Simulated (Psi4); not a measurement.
# C2H6AlCl (dimethylaluminum chloride): B3LYP/6-311++G(3df,3pd) (density fitting, sweep point 9)

What is the vertical singlet–triplet gap of C2H6AlCl (dimethylaluminum chloride) at B3LYP/6-311++G(3df,3pd) (density fitting, sweep point 9)? 

The results are computed with Psi4 1.11.

## 1. The structure to begin with

C2H6AlCl: 10 atoms, total charge 0, spin state singlet. As SMILES, `[CH3][Al]([CH3])[Cl]`. Geometry: relaxed at PBE0-D4/def2-TZVP.

Bond lengths: C1–Al2 1.942 Å, Al2–C3 1.942 Å, Al2–Cl4 2.114 Å, C1–H5 1.092 Å, C1–H6 1.095 Å, C1–H7 1.095 Å, C3–H8 1.095 Å, C3–H9 1.093 Å, C3–H10 1.094 Å. Some angles: C1–Al2–C3 125.8°, C1–Al2–Cl4 117.8°, C3–Al2–Cl4 116.4°, Al2–C1–H5 112.5°, Al2–C1–H6 110.7°, Al2–C1–H7 110.7°, Al2–C3–H8 110.7°, Al2–C3–H9 112.6°, Al2–C3–H10 110.7°, H5–C1–H6 108.1°.

## 2. The energy at B3LYP/6-311++G(3df,3pd) (density fitting, sweep point 9)

Input file input.inp:

```
memory 1600 mb

molecule mol {
  0 1
  C     -0.517700     1.358200    -0.989200
  Al    -0.252300    -0.446600    -0.322400
  C      0.742200    -0.932200     1.273500
  Cl    -1.112300    -2.038200    -1.415400
  H     -1.121400     1.383800    -1.898300
  H     -1.010200     1.981400    -0.235400
  H      0.443800     1.835600    -1.206000
  H      0.102400    -1.471200     1.979300
  H      1.158700    -0.063300     1.788800
  H      1.566900    -1.607500     1.025200
  units angstrom
  symmetry c1
}

set globals {
  basis                6-311++G(3df,3pd)
  reference            rks
  puream               true
  scf_type             df
  dft_radial_points    99
  dft_spherical_points 590
}

energy_value, wavefunction = energy("b3lyp", return_wfn=True)
```

Command:

```
psi4 -n 1 input.inp input.out
```

input.out:

```text
[...]
  Running in c1 symmetry.
[...]
  Nuclear repulsion =  189.762243294910661
[...]
  Multiplicity = 1
[...]
  Nalpha       = 24
  Nbeta        = 24
[...]
    Number of basis functions: 280
[...]
   @DF-RKS iter   1:  -781.91879815052573   -1.71082e-01   4.40307e-03 DIIS/ADIIS
[...]
   @DF-RKS iter   8:  -782.64063172522287   -3.29361e-07   3.95323e-07 DIIS
[...]
    Orbital Energies [Eh]
    ---------------------
    Doubly Occupied:
       1A   -101.523020     2A    -56.022089     3A    -10.149584
       4A    -10.149025     5A     -9.438941     6A     -7.198671
       7A     -7.196486     8A     -7.195525     9A     -4.132485
      10A     -2.690290    11A     -2.684485    12A     -2.680779
      13A     -0.799602    14A     -0.691451    15A     -0.683012
      16A     -0.414767    17A     -0.406617    18A     -0.406549
      19A     -0.401264    20A     -0.400054    21A     -0.329763
      22A     -0.326420    23A     -0.325426    24A     -0.283241
[...]
  @DF-RKS Final Energy:  -782.64063172522287
   => Energetics <=
    Nuclear Repulsion Energy =            189.7622432949106610
    One-Electron Energy =               -1457.1700798778820172
    Two-Electron Energy =                 533.2434470666878497
    DFT Exchange-Correlation Energy =     -48.4762422089392757
    Empirical Dispersion Energy =           0.0000000000000000
    VV10 Nonlocal Energy =                  0.0000000000000000
    Total Energy =                       -782.6406317252228746
[...]
 Multipole Moments:
 ------------------------------------------------------------------------------------
     Multipole            Electronic (a.u.)      Nuclear  (a.u.)        Total (a.u.)
 ------------------------------------------------------------------------------------
 L = 1.  Multiply by 2.5417464519 to convert [e a0] to [Debye]
 Dipole X            :         -3.7070295            4.0419775            0.3349480
 Dipole Y            :         -6.7190777            7.3400190            0.6209414
 Dipole Z            :         -4.7236575            5.1492524            0.4255949
 Magnitude           :                                                    0.8239475
[...]
```

Run time: 66 s. Hardware: 1 thread of Intel Xeon Platinum 8259CL at 2.50GHz (Skylake/Cascade Lake), shared host; peak memory 1.3 GiB.

## 3. The triplet at the same level

Input file calc.dat:

```
memory 1600 mb

molecule {
  0 3
  C     -0.517700     1.358200    -0.989200
  Al    -0.252300    -0.446600    -0.322400
  C      0.742200    -0.932200     1.273500
  Cl    -1.112300    -2.038200    -1.415400
  H     -1.121400     1.383800    -1.898300
  H     -1.010200     1.981400    -0.235400
  H      0.443800     1.835600    -1.206000
  H      0.102400    -1.471200     1.979300
  H      1.158700    -0.063300     1.788800
  H      1.566900    -1.607500     1.025200
  symmetry c1
}

set globals {
  basis                6-311++G(3df,3pd)
  reference            uks
  puream               true
  scf_type             df
  dft_radial_points    99
  dft_spherical_points 590
  maxiter              100
}

E, wfn = energy('b3lyp', return_wfn=True)
```

Command:

```
psi4 -i calc.dat -o calc.out -n 1
```

calc.out:

```text
[...]
  Running in c1 symmetry.
[...]
  Nuclear repulsion =  189.762243294910661
[...]
  Multiplicity = 3
[...]
  Nalpha       = 25
  Nbeta        = 23
[...]
    Number of basis functions: 280
[...]
   @DF-UKS iter   1:  -781.44161005392630    3.06106e-01   4.76853e-03 DIIS/ADIIS
[...]
   @DF-UKS iter  13:  -782.44199789565369   -7.42739e-08   5.58951e-07 DIIS
[...]
   @S^2 Observed:                2.005183917E+00
[...]
    Orbital Energies [Eh]
    ---------------------
    Alpha Occupied:
       1A   -101.533331     2A    -56.008301     3A    -10.205986
       4A    -10.205523     5A     -9.448244     6A     -7.208573
       7A     -7.207057     8A     -7.204369     9A     -4.121307
      10A     -2.675988    11A     -2.675155    12A     -2.673769
      13A     -0.807295    14A     -0.733131    15A     -0.725047
      16A     -0.443895    17A     -0.437790    18A     -0.436361
      19A     -0.433791    20A     -0.431909    21A     -0.356443
      22A     -0.355868    23A     -0.328094    24A     -0.324724
      25A     -0.091212
    Alpha Virtual:
[...]
  @DF-UKS Final Energy:  -782.44199789565369
   => Energetics <=
    Nuclear Repulsion Energy =            189.7622432949106610
    One-Electron Energy =               -1456.3804444700494969
    Two-Electron Energy =                 532.5832164197083785
    DFT Exchange-Correlation Energy =     -48.4070131402231922
    Empirical Dispersion Energy =           0.0000000000000000
    VV10 Nonlocal Energy =                  0.0000000000000000
    Total Energy =                       -782.4419978956536852
  UHF NO Occupations:
  HONO-2 :   23  A 1.9987452
  HONO-1 :   24  A 1.0000000
[...]
 Multipole Moments:
 ------------------------------------------------------------------------------------
     Multipole            Electronic (a.u.)      Nuclear  (a.u.)        Total (a.u.)
 ------------------------------------------------------------------------------------
 L = 1.  Multiply by 2.5417464519 to convert [e a0] to [Debye]
 Dipole X            :         -3.5572281            4.0419775            0.4847495
 Dipole Y            :         -6.4729272            7.3400190            0.8670919
 Dipole Z            :         -4.5407528            5.1492524            0.6084996
 Magnitude           :                                                    1.1649473
[...]
```

It took 2.7 min on 1 thread of Intel Xeon Platinum 8259CL at 2.50GHz (Skylake/Cascade Lake), shared host; peak memory 1.3 GiB.

## 4. Summary of results

At B3LYP/6-311++G(3df,3pd) (density fitting, sweep point 9):

| quantity | value |
| --- | --- |
| singlet: total energy | -782.64063 Eh |
| singlet: dipole moment | 2.09 D |
| singlet: HOMO energy | -7.71 eV |
| singlet: LUMO energy | -0.91 eV |
| singlet: HOMO–LUMO gap | 6.80 eV |
| triplet: total energy | -782.44200 Eh |
| triplet: dipole moment | 2.96 D |
| triplet: HOMO energy (highest over α and β) | -2.48 eV |
| triplet: ⟨S²⟩ | 2.005 |
| vertical energy of the triplet above the singlet | 5.405 eV |

In words: At this shape the triplet lies 5.41 eV (522 kJ/mol) above the singlet.
